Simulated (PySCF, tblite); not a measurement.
# C2H11FOSSi2, a complex of two parts: infrared bands, interaction energy and NMR shifts, part 3 of 4

tblite 0.8.0 and PySCF 2.14.0. Atoms count from 0, parts from 1. Earlier steps stand in the parts before.

### Step 7. Shielding tensors: WP04/6-31G*

Job settings and geometry (Å):

```
{"job": {"kind": "nmr", "xc": "WP04", "basis": "6-31G*", "pop": false, "scf": {"conv": 1e-06}}, "charge": 0, "multiplicity": 1, "parts": [{"atoms": "0-14", "charge": 0, "multiplicity": 1}, {"atoms": "15-17", "charge": 0, "multiplicity": 1}]}
C     -0.169985     0.839572    -1.850645
Si    -0.863524     1.071518    -0.107457
F     -1.044061     2.661062     0.147513
C      0.362241     0.546824     1.262734
O      0.390167    -0.836361     1.536108
Si     0.774830    -2.081899     0.570388
H      0.777253     1.361858    -1.968708
H     -0.855505     1.242364    -2.591402
H     -0.001152    -0.205750    -2.090652
H     -2.192901     0.515360     0.110498
H      0.092978     1.040532     2.202773
H      1.378647     0.875676     1.016041
H      2.070565    -1.872289    -0.079767
H     -0.243018    -2.249485    -0.473269
H      0.764973    -3.143027     1.561838
S     -2.144193    -1.518033     3.623592
H     -2.851234    -0.627847     2.937520
H     -1.049835    -1.291745     2.907110
```

Level: GIAO WP04/6-31G* NMR shielding, non-relativistic, gas phase.

Output:

```text
final grid: 139920 points
cycle   1  E = -1250.5719764896  dE =  3.873e-01  |g| = 1.267e+00  |ddm| = 3.752e+00
cycle   2  E = -1249.9360342163  dE =  6.359e-01  |g| = 2.217e+00  |ddm| = 2.881e+00
cycle   3  E = -1250.8696845705  dE = -9.337e-01  |g| = 2.441e-01  |ddm| = 2.094e+00
cycle   4  E = -1250.8819555686  dE = -1.227e-02  |g| = 9.776e-02  |ddm| = 3.086e-01
cycle   5  E = -1250.8839462854  dE = -1.991e-03  |g| = 2.828e-02  |ddm| = 9.198e-02
cycle   6  E = -1250.8840938766  dE = -1.476e-04  |g| = 6.995e-03  |ddm| = 2.924e-02
cycle   7  E = -1250.8841046202  dE = -1.074e-05  |g| = 1.521e-03  |ddm| = 7.181e-03
cycle   8  E = -1250.8841052473  dE = -6.272e-07  |g| = 2.624e-04  |ddm| = 2.122e-03
converged SCF energy = -1250.8841052473

GIAO shielding tensors (ppm)
atom      isotropic    diamagn.    paramagn.     s11        s22        s33       span
  0 C      185.171     253.632     -68.461    175.059    187.639    192.815     17.756
  1 Si     390.750     879.338    -488.589    354.121    403.189    414.939     60.819
  2 F      386.620     470.611     -83.990    369.468    389.537    400.856     31.388
  3 C      131.264     249.581    -118.316    100.149    115.040    178.603     78.454
  4 O      331.312     389.975     -58.662    290.680    336.870    366.387     75.706
  5 Si     431.816     881.832    -450.016    399.961    403.757    491.730     91.769
  6 H       32.179      31.796       0.382     28.710     29.962     37.863      9.153
  7 H       32.056      29.572       2.484     28.055     29.335     38.778     10.722
  8 H       32.459      33.519      -1.060     28.360     31.123     37.892      9.532
  9 H       27.827      32.945      -5.119     24.964     26.463     32.052      7.088
 10 H       28.910      30.264      -1.353     24.934     29.001     32.795      7.861
 11 H       29.095      32.130      -3.036     25.424     28.417     33.444      8.020
 12 H       28.276      32.010      -3.734     25.526     26.170     33.132      7.606
 13 H       28.358      33.448      -5.090     25.440     27.493     32.142      6.702
 14 H       28.341      30.277      -1.935     24.255     27.175     33.594      9.340
 15 S      692.035    1058.223    -366.189    559.154    633.280    883.670    324.517
 16 H       32.898      32.269       0.629     25.394     31.659     41.640     16.247
 17 H       30.701      31.848      -1.147     21.284     25.298     45.522     24.238

== part 1 alone, relaxed ==
final grid: 117432 points
cycle   1  E = -847.2468574848  dE =  4.281e-01  |g| = 1.260e+00  |ddm| = 3.408e+00
cycle   2  E = -846.5560799948  dE =  6.908e-01  |g| = 2.262e+00  |ddm| = 2.892e+00
cycle   3  E = -847.5344333975  dE = -9.784e-01  |g| = 2.247e-01  |ddm| = 2.180e+00
cycle   4  E = -847.5432560509  dE = -8.823e-03  |g| = 1.121e-01  |ddm| = 2.586e-01
cycle   5  E = -847.5458631158  dE = -2.607e-03  |g| = 2.140e-02  |ddm| = 9.423e-02
cycle   6  E = -847.5459351061  dE = -7.199e-05  |g| = 8.180e-03  |ddm| = 2.179e-02
cycle   7  E = -847.5459502124  dE = -1.511e-05  |g| = 6.595e-04  |ddm| = 7.438e-03
cycle   8  E = -847.5459503153  dE = -1.029e-07  |g| = 1.869e-04  |ddm| = 9.480e-04
converged SCF energy = -847.5459503153

GIAO shielding tensors (ppm)
atom      isotropic    diamagn.    paramagn.     s11        s22        s33       span
  0 C      185.175     253.339     -68.164    176.099    187.192    192.234     16.134
  1 Si     389.897     878.329    -488.432    355.225    400.818    413.647     58.422
  2 F      387.565     470.115     -82.551    371.223    389.342    402.129     30.906
  3 C      130.721     248.033    -117.312    100.308    113.923    177.931     77.623
  4 O      339.480     388.467     -48.987    302.316    350.464    365.661     63.345
  5 Si     434.943     881.332    -446.389    398.850    406.487    499.491    100.641
  6 H       32.183      31.763       0.420     28.838     30.019     37.691      8.853
  7 H       32.075      29.300       2.775     28.158     29.377     38.692     10.535
  8 H       32.448      33.244      -0.796     28.473     30.868     38.002      9.530
  9 H       27.690      31.316      -3.626     24.616     26.107     32.346      7.730
 10 H       28.852      28.956      -0.104     24.472     28.940     33.142      8.670
 11 H       29.032      31.457      -2.425     25.392     28.626     33.077      7.685
 12 H       28.250      31.917      -3.667     25.629     26.436     32.684      7.055
 13 H       28.328      32.817      -4.488     25.159     27.718     32.107      6.948
 14 H       28.403      30.147      -1.744     24.568     26.549     34.092      9.525

== part 2 alone, relaxed ==
final grid: 22496 points
cycle   1  E = -403.3145848811  dE = -4.521e-02  |g| = 2.476e-01  |ddm| = 1.557e+00
cycle   2  E = -403.3164602725  dE = -1.875e-03  |g| = 2.466e-01  |ddm| = 8.292e-01
cycle   3  E = -403.3378967619  dE = -2.144e-02  |g| = 3.823e-03  |ddm| = 4.050e-01
cycle   4  E = -403.3379006283  dE = -3.866e-06  |g| = 1.382e-03  |ddm| = 5.970e-03
cycle   5  E = -403.3379012476  dE = -6.193e-07  |g| = 1.057e-04  |ddm| = 1.523e-03
converged SCF energy = -403.3379012476

GIAO shielding tensors (ppm)
atom      isotropic    diamagn.    paramagn.     s11        s22        s33       span
  0 S      670.892    1056.709    -385.817    520.295    628.511    863.870    343.575
  1 H       32.382      30.484       1.898     25.986     29.387     41.771     15.784
  2 H       32.381      30.484       1.898     25.986     29.387     41.771     15.784
```

Wall time 43 s (1 thread of Arm Neoverse N1, shared host); peak memory 0.75 GiB.

In short: δ C3 54.8, C0 0.9, Si1 12.7, Si5 -28.4, H9 4.84, H12 4.39 ppm.

### Step 8. Nuclear shieldings: WP04/pcSseg-1

Same as in step 7 but for these lines:

```diff
@@ -1,2 +1,2 @@
-{"job": {"kind": "nmr", "xc": "WP04", "basis": "6-31G*", "pop": false, "scf": {"conv": 1e-06}}, "charge": 0, "multiplicity": 1, "parts": [{"atoms": "0-14", "charge": 0, "multiplicity": 1}, {"atoms": "15-17", "charge": 0, "multiplicity": 1}]}
+{"job": {"kind": "nmr", "xc": "WP04", "basis": "pcSseg-1", "pop": false}, "charge": 0, "multiplicity": 1, "parts": [{"atoms": "0-14", "charge": 0, "multiplicity": 1}, {"atoms": "15-17", "charge": 0, "multiplicity": 1}]}
 C     -0.169985     0.839572    -1.850645
```

With the program's defaults for keys left out, this is: GIAO WP04/pcSseg-1 NMR shielding, non-relativistic, gas phase.

Output:

```text
coarse grid: 16040 points
cycle   1  E = -1250.5362183203  dE =  3.492e-01  |g| = 1.350e+00  |ddm| = 3.741e+00
cycle   2  E = -1249.8691468541  dE =  6.671e-01  |g| = 2.315e+00  |ddm| = 2.944e+00
cycle   3  E = -1250.8297440743  dE = -9.606e-01  |g| = 2.926e-01  |ddm| = 2.293e+00
cycle   4  E = -1250.8448685704  dE = -1.512e-02  |g| = 1.155e-01  |ddm| = 3.060e-01
cycle   5  E = -1250.8473194357  dE = -2.451e-03  |g| = 3.385e-02  |ddm| = 9.564e-02
cycle   6  E = -1250.8474820483  dE = -1.626e-04  |g| = 9.865e-03  |ddm| = 2.960e-02
cycle   7  E = -1250.8475002513  dE = -1.820e-05  |g| = 2.250e-03  |ddm| = 8.782e-03
cycle   8  E = -1250.8475012940  dE = -1.043e-06  |g| = 4.800e-04  |ddm| = 2.329e-03
final grid: 139920 points
cycle   9  E = -1250.9215308126  dE = -4.565e-05  |g| = 8.452e-03  |ddm| = 2.505e-02
cycle  10  E = -1250.9215138746  dE =  1.694e-05  |g| = 1.270e-02  |ddm| = 1.291e-02
cycle  11  E = -1250.9215447253  dE = -3.085e-05  |g| = 1.574e-03  |ddm| = 8.303e-03
cycle  12  E = -1250.9215451918  dE = -4.665e-07  |g| = 3.042e-04  |ddm| = 1.465e-03
cycle  13  E = -1250.9215452115  dE = -1.975e-08  |g| = 8.173e-05  |ddm| = 3.029e-04
cycle  14  E = -1250.9215452125  dE = -9.743e-10  |g| = 3.625e-05  |ddm| = 7.855e-05
cycle  15  E = -1250.9215452127  dE = -1.776e-10  |g| = 6.956e-06  |ddm| = 2.570e-05
converged SCF energy = -1250.9215452127

GIAO shielding tensors (ppm)
atom      isotropic    diamagn.    paramagn.     s11        s22        s33       span
  0 C      173.832     257.160     -83.329    162.582    176.892    182.021     19.439
  1 Si     330.811     881.893    -551.082    290.264    344.287    357.883     67.618
  2 F      384.961     471.475     -86.514    368.605    387.748    398.530     29.924
  3 C      115.415     253.882    -138.466     81.742     97.159    167.345     85.603
  4 O      331.735     398.723     -66.988    283.726    340.476    371.004     87.278
  5 Si     380.818     883.214    -502.396    346.133    350.896    445.424     99.292
  6 H       31.338      32.509      -1.171     27.886     28.930     37.198      9.312
  7 H       31.209      29.498       1.711     27.283     28.267     38.077     10.794
  8 H       31.708      34.839      -3.131     27.668     30.163     37.293      9.626
  9 H       27.450      32.648      -5.198     24.676     26.250     31.424      6.749
 10 H       27.974      30.971      -2.997     24.021     27.856     32.046      8.024
 11 H       28.265      33.331      -5.066     24.538     27.386     32.872      8.334
 12 H       27.919      31.925      -4.006     25.255     25.768     32.734      7.480
 13 H       27.938      33.380      -5.441     25.043     26.999     31.773      6.731
 14 H       27.912      30.231      -2.319     23.852     26.868     33.016      9.164
 15 S      685.962    1060.362    -374.399    549.485    618.316    890.086    340.601
 16 H       32.017      33.327      -1.309     24.268     30.275     41.509     17.240
 17 H       29.112      33.155      -4.043     19.229     22.569     45.538     26.310

== part 1 alone, relaxed ==
coarse grid: 13176 points
cycle   1  E = -847.2067666347  dE =  4.012e-01  |g| = 1.326e+00  |ddm| = 3.443e+00
cycle   2  E = -846.4947675471  dE =  7.120e-01  |g| = 2.342e+00  |ddm| = 3.006e+00
cycle   3  E = -847.4896665992  dE = -9.949e-01  |g| = 2.589e-01  |ddm| = 2.416e+00
cycle   4  E = -847.5001514529  dE = -1.048e-02  |g| = 1.321e-01  |ddm| = 2.575e-01
cycle   5  E = -847.5034240205  dE = -3.273e-03  |g| = 2.480e-02  |ddm| = 9.634e-02
cycle   6  E = -847.5034935581  dE = -6.954e-05  |g| = 1.141e-02  |ddm| = 2.261e-02
cycle   7  E = -847.5035202406  dE = -2.668e-05  |g| = 1.153e-03  |ddm| = 9.000e-03
cycle   8  E = -847.5035204919  dE = -2.513e-07  |g| = 2.825e-04  |ddm| = 1.400e-03
final grid: 117432 points
cycle   9  E = -847.5689110437  dE = -3.631e-05  |g| = 8.363e-03  |ddm| = 2.135e-02
cycle  10  E = -847.5688958758  dE =  1.517e-05  |g| = 1.217e-02  |ddm| = 1.275e-02
cycle  11  E = -847.5689251368  dE = -2.926e-05  |g| = 1.488e-03  |ddm| = 7.928e-03
cycle  12  E = -847.5689255375  dE = -4.007e-07  |g| = 3.021e-04  |ddm| = 1.327e-03
cycle  13  E = -847.5689255562  dE = -1.876e-08  |g| = 7.268e-05  |ddm| = 2.889e-04
cycle  14  E = -847.5689255570  dE = -8.004e-10  |g| = 3.340e-05  |ddm| = 7.343e-05
cycle  15  E = -847.5689255572  dE = -1.437e-10  |g| = 7.095e-06  |ddm| = 2.387e-05
converged SCF energy = -847.5689255572

GIAO shielding tensors (ppm)
atom      isotropic    diamagn.    paramagn.     s11        s22        s33       span
  0 C      173.856     256.713     -82.856    163.726    176.422    181.421     17.696
  1 Si     330.025     880.708    -550.683    291.711    342.866    355.499     63.788
  2 F      386.591     470.830     -84.239    370.645    388.594    400.535     29.890
  3 C      114.867     252.102    -137.235     82.069     95.873    166.658     84.589
  4 O      341.990     397.215     -55.224    296.970    357.762    371.239     74.269
  5 Si     384.677     882.614    -497.938    347.988    353.067    452.976    104.988
  6 H       31.365      32.506      -1.141     28.067     29.012     37.017      8.950
  7 H       31.244      29.150       2.094     27.391     28.364     37.978     10.587
  8 H       31.724      34.486      -2.762     27.799     29.922     37.453      9.654
  9 H       27.356      30.853      -3.497     24.395     25.885     31.788      7.393
 10 H       27.940      29.392      -1.452     23.521     27.825     32.475      8.954
 11 H       28.252      32.576      -4.324     24.513     27.696     32.547      8.035
 12 H       27.931      31.845      -3.914     25.442     26.086     32.264      6.822
 13 H       27.914      32.588      -4.674     24.732     27.258     31.752      7.020
 14 H       28.015      29.991      -1.976     24.251     26.171     33.624      9.373

== part 2 alone, relaxed ==
coarse grid: 2864 points
cycle   1  E = -403.3210785377  dE = -5.687e-02  |g| = 3.147e-01  |ddm| = 1.424e+00
cycle   2  E = -403.3215875711  dE = -5.090e-04  |g| = 3.123e-01  |ddm| = 7.463e-01
cycle   3  E = -403.3440323551  dE = -2.244e-02  |g| = 6.142e-03  |ddm| = 3.792e-01
cycle   4  E = -403.3440411588  dE = -8.804e-06  |g| = 3.012e-03  |ddm| = 8.883e-03
final grid: 22496 points
cycle   5  E = -403.3521931861  dE = -5.514e-06  |g| = 2.490e-03  |ddm| = 7.728e-03
cycle   6  E = -403.3521936823  dE = -4.961e-07  |g| = 2.173e-03  |ddm| = 4.815e-03
cycle   7  E = -403.3521951025  dE = -1.420e-06  |g| = 2.294e-04  |ddm| = 2.505e-03
cycle   8  E = -403.3521951136  dE = -1.117e-08  |g| = 1.446e-05  |ddm| = 2.637e-04
cycle   9  E = -403.3521951137  dE = -3.939e-11  |g| = 1.727e-06  |ddm| = 1.480e-05
converged SCF energy = -403.3521951137

GIAO shielding tensors (ppm)
atom      isotropic    diamagn.    paramagn.     s11        s22        s33       span
  0 S      665.918    1059.057    -393.139    514.394    613.307    870.052    355.658
  1 H       31.481      30.755       0.726     24.838     27.950     41.657     16.819
  2 H       31.481      30.755       0.726     24.837     27.950     41.657     16.819
```

It took 76 s on 1 thread of Arm Neoverse N1, shared host; peak memory 0.88 GiB.

In short: δ C3 59.7, C0 1.3, Si1 3.5, Si5 -46.5, H9 4.55, H14 4.09 ppm.

(Continued in part 4 of 4.)
